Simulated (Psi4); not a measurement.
# AlNH3OF (SMILES [NH2][Al]([OH])[F]): SVWN5/cc-pVDZ, part 2 of 2

Psi4 1.11. Earlier steps stand in the parts before.

### Step 3. The distorted shape: a single-point energy at SVWN5/cc-pVDZ

calc.py

```python
import psi4

psi4.set_memory('2200 MB')
psi4.set_num_threads(1)
psi4.set_output_file('psi4.out', False)

m = psi4.geometry("""
0 1
N
Al 1 1.755022
O 2 1.685314 1 124.92847
F 2 2.1374 3 116.99674 1 -179.99075
H 1 1.006467 2 123.70293 3 179.98466
H 1 1.005602 5 110.5708 2 179.98801
H 3 0.954141 2 124.9467 1 -0.08789
symmetry c1
""")

options = {'basis': 'cc-pVDZ', 'reference': 'rks', 'puream': True, 'e_convergence': 1e-09, 'd_convergence': 1e-08, 'scf_type': 'pk', 'dft_radial_points': 99, 'dft_spherical_points': 590}
psi4.set_options(options)

e_tot, wfn = psi4.energy("scf", dft_functional={"name": "SVWN5", "x_functionals": {"LDA_X": {}}, "c_functionals": {"LDA_C_VWN": {}}}, return_wfn=True)
psi4.oeprop(wfn, "MAYER_INDICES", "WIBERG_LOWDIN_INDICES", "DIPOLE")
print(f'total energy {e_tot:.8f} hartree = {e_tot * 27.211386:.5f} eV')
for k, v in sorted(psi4.core.scalar_variables().items()):
    print(f'{k:45s} {v:18.10f}')
```

Launch:

```bash
$ python calc.py
```

psi4.out:

```text
Psi4 1.11 release

   => Loading Basis Set <=

    Name: CC-PVDZ
    Role: ORBITAL
    Keyword: BASIS

         ---------------------------------------------------------
                                   SCF
                              RKS Reference
                        1 Threads,   2098 MiB Core
         ---------------------------------------------------------

  ==> Geometry <==

    Molecular point group: c1
    Full point group: C1

    Geometry (in Angstrom), charge = 0, multiplicity = 1:

       Center              X                  Y                   Z               Mass
    ------------   -----------------  -----------------  -----------------  -----------------
         N           -0.000056050525    -0.144985351996    -1.829938391009    14.003074004430
         AL          -0.000056050525    -0.144985351996    -0.074916391009    26.981538530000
         O           -0.000056050525    -1.526719490941     0.890015755760    15.994914619570
         F            0.000251416380     1.740915378133     0.930994689338    18.998403162730
         H           -0.000280225344     0.692320429129    -2.388413816367     1.007825032230
         H           -0.000034502141    -0.961349045725    -2.417122945898     1.007825032230
         H           -0.001255760717    -2.422605108372     0.561728428777     1.007825032230

  Running in c1 symmetry.

  Rotational constants: A =      0.20774  B =      0.15320  C =      0.08817 [cm^-1]
  Rotational constants: A =   6227.78385  B =   4592.70489  C =   2643.35322 [MHz]
  Nuclear repulsion =  148.353455345075531

  Charge       = 0
  Multiplicity = 1
  Electrons    = 40
  Nalpha       = 20
  Nbeta        = 20

  ==> Algorithm <==

  SCF Algorithm Type is PK.
  DIIS enabled.
  MOM disabled.
  Fractional occupation disabled.
  Guess Type is SAD.
  Energy threshold   = 1.00e-09
  Density threshold  = 1.00e-08
  Integral threshold = 1.00e-12

  ==> Primary Basis <==

  Basis Set: CC-PVDZ
    Blend: CC-PVDZ
    Number of shells: 35
    Number of basis functions: 75
    Number of Cartesian functions: 79
    Spherical Harmonics?: true
    Max angular momentum: 2

  ==> DFT Potential <==

   => LibXC <=

    Version 7.1.2

   => Composite Functional: SVWN5 <=

    Slater exchange
    Vosko, Wilk & Nusair (VWN5)

    Deriv               =              1
    GGA                 =          FALSE
    Meta                =          FALSE

    Exchange Hybrid     =          FALSE
    MP2 Hybrid          =          FALSE

   => Exchange Functionals <=

    1.0000         XC_LDA_X

   => Correlation Functionals <=

    1.0000     XC_LDA_C_VWN

   => LibXC Density Thresholds  <==

    XC_LDA_C_VWN:  1.00E-15
    XC_LDA_X:  1.00E-15

   => Molecular Quadrature <=

    Radial Scheme          =       TREUTLER
    Pruning Scheme         =           NONE
    Nuclear Scheme         =       TREUTLER

    Blocking Scheme        =         OCTREE
    BS radius alpha        =              1
    Pruning alpha          =              1
    Radial Points          =             99
    Spherical Points       =            590
    Total Points           =         391889
    Total Blocks           =           2836
    Max Points             =            256
    Max Functions          =             75
    Weights Tolerance      =       1.00E-15

  ==> Integral Setup <==

  Using in-core PK algorithm.
   Calculation information:
      Number of atoms:                   7
      Number of AO shells:              35
      Number of primitives:            131
      Number of atomic orbitals:        79
      Number of basis functions:        75

      Integral cutoff                 1.00e-12
      Number of threads:                 1

  Performing in-core PK
  Using 8125350 doubles for integral storage.
  We computed 179130 shell quartets total.
  Whereas there are 198765 unique shell quartets.

  ==> DiskJK: Disk-Based J/K Matrices <==

    J tasked:                  Yes
    K tasked:                   No
    wK tasked:                  No
    Memory [MiB]:             1411
    Schwarz Cutoff:          1E-12

  Cached 100.0% of DFT collocation blocks in 0.158 [GiB].

  Minimum eigenvalue in the overlap matrix is 1.6354153985E-02.
  Reciprocal condition number of the overlap matrix is 3.6203206093E-03.
    Using symmetric orthogonalization.

  ==> Pre-Iterations <==

  SCF Guess: Superposition of Atomic Densities via on-the-fly atomic UHF (no occupation information).

   -------------------------
    Irrep   Nso     Nmo
   -------------------------
     A         75      75
   -------------------------
    Total      75      75
   -------------------------

  ==> Iterations <==

                        Total Energy        Delta E     RMS |[F,P]|

   @RKS iter SAD:  -470.65796719360361   -4.70658e+02   0.00000e+00
   @RKS iter   1:  -470.84815065774706   -1.90183e-01   1.66106e-02 ADIIS/DIIS
   @RKS iter   2:  -468.77453963497976    2.07361e+00   3.11996e-02 ADIIS/DIIS
   @RKS iter   3:  -471.44531875537871   -2.67078e+00   3.14534e-03 ADIIS/DIIS
   @RKS iter   4:  -471.43076927067250    1.45495e-02   4.22278e-03 ADIIS/DIIS
   @RKS iter   5:  -471.46914692161170   -3.83777e-02   6.14143e-04 ADIIS/DIIS
   @RKS iter   6:  -471.47025432519132   -1.10740e-03   1.29894e-04 ADIIS/DIIS
   @RKS iter   7:  -471.47026498191269   -1.06567e-05   1.21248e-04 ADIIS/DIIS
   @RKS iter   8:  -471.47029781407980   -3.28322e-05   1.81064e-05 DIIS
   @RKS iter   9:  -471.47029857445597   -7.60376e-07   2.03420e-06 DIIS
   @RKS iter  10:  -471.47029858485365   -1.03977e-08   4.61302e-07 DIIS
   @RKS iter  11:  -471.47029858539798   -5.44333e-10   3.39054e-08 DIIS
   @RKS iter  12:  -471.47029858540139   -3.41061e-12   8.56739e-09 DIIS
  Energy and wave function converged.

  ==> Post-Iterations <==

   Electrons on quadrature grid:
      Ntotal   =   40.0000009406 ; deviation = 9.406e-07

    Orbital Energies [Eh]
    ---------------------

    Doubly Occupied:

       1A    -55.171104     2A    -24.001978     3A    -18.611544
       4A    -13.856616     5A     -3.949457     6A     -2.582577
       7A     -2.579157     8A     -2.578537     9A     -0.927839
      10A     -0.897995    11A     -0.767082    12A     -0.473746
      13A     -0.449832    14A     -0.399910    15A     -0.302240
      16A     -0.297931    17A     -0.294710    18A     -0.251923
      19A     -0.249439    20A     -0.237680

    Virtual:

      21A     -0.079833    22A     -0.018392    23A      0.014790
      24A      0.031060    25A      0.078473    26A      0.095080
      27A      0.122689    28A      0.187158    29A      0.195764
      30A      0.252625    31A      0.270914    32A      0.272442
      33A      0.321885    34A      0.327460    35A      0.489600
      36A      0.508931    37A      0.567889    38A      0.640013
      39A      0.668900    40A      0.719710    41A      0.800406
      42A      0.878637    43A      0.925588    44A      0.998521
      45A      1.082756    46A      1.162893    47A      1.176376
      48A      1.197566    49A      1.271843    50A      1.297019
      51A      1.308057    52A      1.373020    53A      1.425163
      54A      1.585184    55A      1.694663    56A      1.827389
      57A      1.917569    58A      1.978632    59A      2.009985
      60A      2.037405    61A      2.064987    62A      2.151585
      63A      2.320886    64A      2.551402    65A      2.648154
      66A      2.683398    67A      2.819384    68A      2.831905
      69A      2.878745    70A      3.544651    71A      3.570881
      72A      3.574267    73A      3.576039    74A      3.610042
      75A      3.626222

    Final Occupation by Irrep:
              A
    DOCC [    20 ]
    NA   [    20 ]
    NB   [    20 ]

  @RKS Final Energy:  -471.47029858540139

   => Energetics <=

    Nuclear Repulsion Energy =            148.3534553450755311
    One-Electron Energy =                -952.5451807087279121
    Two-Electron Energy =                 375.7988388692275521
    DFT Exchange-Correlation Energy =     -43.0774120909765870
    Empirical Dispersion Energy =           0.0000000000000000
    VV10 Nonlocal Energy =                  0.0000000000000000
    Total Energy =                       -471.4702985854013946

Computation Completed

Properties will be evaluated at   0.000000,   0.000000,   0.000000 [a0]

Properties computed using the SCF density matrix

 Multipole Moments:

 ------------------------------------------------------------------------------------
     Multipole            Electronic (a.u.)      Nuclear  (a.u.)        Total (a.u.)
 ------------------------------------------------------------------------------------

 L = 1.  Multiply by 2.5417464519 to convert [e a0] to [Debye]
 Dipole X            :          0.0006072           -0.0016576           -0.0010504
 Dipole Y            :          2.6792597           -4.0380769           -1.3588172
 Dipole Z            :          3.3044389           -4.7776281           -1.4731891
 Magnitude           :                                                    2.0041636

 ------------------------------------------------------------------------------------

	total time  =          9 seconds =       0.15 minutes

Properties will be evaluated at   0.000000,   0.000000,   0.000000 [a0]
OEProp: No title given, name of density matrix used for the following properties is 'SCF density'

 Multipole Moments:

 ------------------------------------------------------------------------------------
     Multipole            Electronic (a.u.)      Nuclear  (a.u.)        Total (a.u.)
 ------------------------------------------------------------------------------------

 L = 1.  Multiply by 2.5417464519 to convert [e a0] to [Debye]
 Dipole X            :          0.0006072           -0.0016576           -0.0010504
 Dipole Y            :          2.6792597           -4.0380769           -1.3588172
 Dipole Z            :          3.3044389           -4.7776281           -1.4731891
 Magnitude           :                                                    2.0041636

 ------------------------------------------------------------------------------------

  Mayer Bond Indices:

  Irrep: 1 Size: 7 x 7

                 1                   2                   3                   4                   5

    1     0.00000000000000     1.33243801823153     0.02828357189037     0.02249270833701     0.95688109962885
    2     1.33243801823153     0.00000000000000     1.29598314536934     1.02830820257263     0.03180439571955
    3     0.02828357189037     1.29598314536934     0.00000000000000     0.01531953233952     0.00114054656596
    4     0.02249270833701     1.02830820257263     0.01531953233952     0.00000000000000    -0.00201708404775
    5     0.95688109962885     0.03180439571955     0.00114054656596    -0.00201708404775     0.00000000000000
    6     0.95782327482335     0.03371047552855     0.00006056701082     0.00331297254154     0.00834757263496
    7     0.00091270522985     0.04556145942963     0.96889167354459     0.00103840914760     0.00006922888401

                 6                   7

    1     0.95782327482335     0.00091270522985
    2     0.03371047552855     0.04556145942963
    3     0.00006056701082     0.96889167354459
    4     0.00331297254154     0.00103840914760
    5     0.00834757263496     0.00006922888401
    6     0.00000000000000     0.00009864928629
    7     0.00009864928629     0.00000000000000

  Atomic Valences:

 #  #
 Irrep: 1
      1:    3.298831378140973
      2:    3.767805696851231
      3:    2.309679036720603
      4:    1.068454740890543
      5:    0.996225759385575
      6:    1.003353511825495
      7:    1.016572125521973

  Wiberg Bond Indices using Orthogonal Lowdin Orbitals:

  Irrep: 1 Size: 7 x 7

                 1                   2                   3                   4                   5

    1     0.00000000000000     1.52250193021042     0.03759346793051     0.02818020119784     1.02191817568802
    2     1.52250193021042     0.00000000000000     1.61038136477161     1.17037979675222     0.09474407443654
    3     0.03759346793051     1.61038136477161     0.00000000000000     0.02030298006863     0.00560174999483
    4     0.02818020119784     1.17037979675222     0.02030298006863     0.00000000000000     0.00319948690000
    5     1.02191817568802     0.09474407443654     0.00560174999483     0.00319948690000     0.00000000000000
    6     1.02478595816972     0.09463746166135     0.00343562366639     0.00590290725424     0.04985436937921
    7     0.00405123917474     0.10123826035603     1.13903029753003     0.00535424598614     0.00031201295388

                 6                   7

    1     1.02478595816972     0.00405123917474
    2     0.09463746166135     0.10123826035603
    3     0.00343562366639     1.13903029753003
    4     0.00590290725424     0.00535424598614
    5     0.04985436937921     0.00031201295388
    6     0.00000000000000     0.00020367646465
    7     0.00020367646465     0.00000000000000

  Atomic Valences:

 #  #
 Irrep: 1
      1:    3.639030972371242
      2:    4.593882888188156
      3:    2.816345483961994
      4:    1.233319618159064
      5:    1.175629869352483
      6:    1.178819996595560
      7:    1.250189732465463
```

The script printed:

```text
total energy -471.47029859 hartree = -12829.36028 eV
CURRENT ENERGY                                   -471.4702985854
CURRENT REFERENCE ENERGY                         -471.4702985854
DD SOLVATION ENERGY                                 0.0000000000
DFT FUNCTIONAL TOTAL ENERGY                      -471.4702985854
DFT TOTAL ENERGY                                 -471.4702985854
DFT VV10 ENERGY                                     0.0000000000
DFT XC ENERGY                                     -43.0774120910
GRID ELECTRONS ALPHA                               20.0000004703
GRID ELECTRONS BETA                                20.0000004703
GRID ELECTRONS TOTAL                               40.0000009406
NUCLEAR REPULSION ENERGY                          148.3534553451
ONE-ELECTRON ENERGY                              -952.5451807087
PCM POLARIZATION ENERGY                             0.0000000000
PE ENERGY                                           0.0000000000
SCF ITERATION ENERGY                             -471.4702985854
SCF ITERATIONS                                     12.0000000000
SCF TOTAL ENERGY                                 -471.4702985854
TWO-ELECTRON ENERGY                               375.7988388692
XC GRID RADIAL POINTS                              99.0000000000
XC GRID SPHERICAL POINTS                          590.0000000000
XC GRID TOTAL POINTS                           391889.0000000000
```

Wall time 11 s (1 thread of AMD EPYC 7R43 (Zen 3), shared host); peak memory 0.53 GiB.

### Step 4. Outcome

What follows sums up all 2 parts.

Level: SVWN5/cc-pVDZ.

```
                                                          quantity          value
                                         first shape: total energy  -471.52624 Eh
                                        first shape: dipole moment         3.60 D
                                          first shape: HOMO energy       -6.07 eV
                                          first shape: LUMO energy       -1.12 eV
                                        first shape: HOMO–LUMO gap        4.95 eV
                             first shape: largest force on an atom     1.188 eV/Å
                                     distorted shape: total energy  -471.47030 Eh
                                    distorted shape: dipole moment         5.09 D
                                      distorted shape: HOMO energy       -6.47 eV
                                      distorted shape: LUMO energy       -2.17 eV
                                    distorted shape: HOMO–LUMO gap        4.30 eV
energy change with the Al2–F4 bond stretched from 1.644 to 2.137 Å       1.522 eV
```

In words: With the Al2–F4 bond stretched from 1.644 to 2.137 Å the energy rises by 1.52 eV (147 kJ/mol). The first shape isn't relaxed at this level, so the change isn't measured from a minimum. The largest force (first shape) is 1.19 eV/Å: the shape isn't a stationary point for this species at this level.
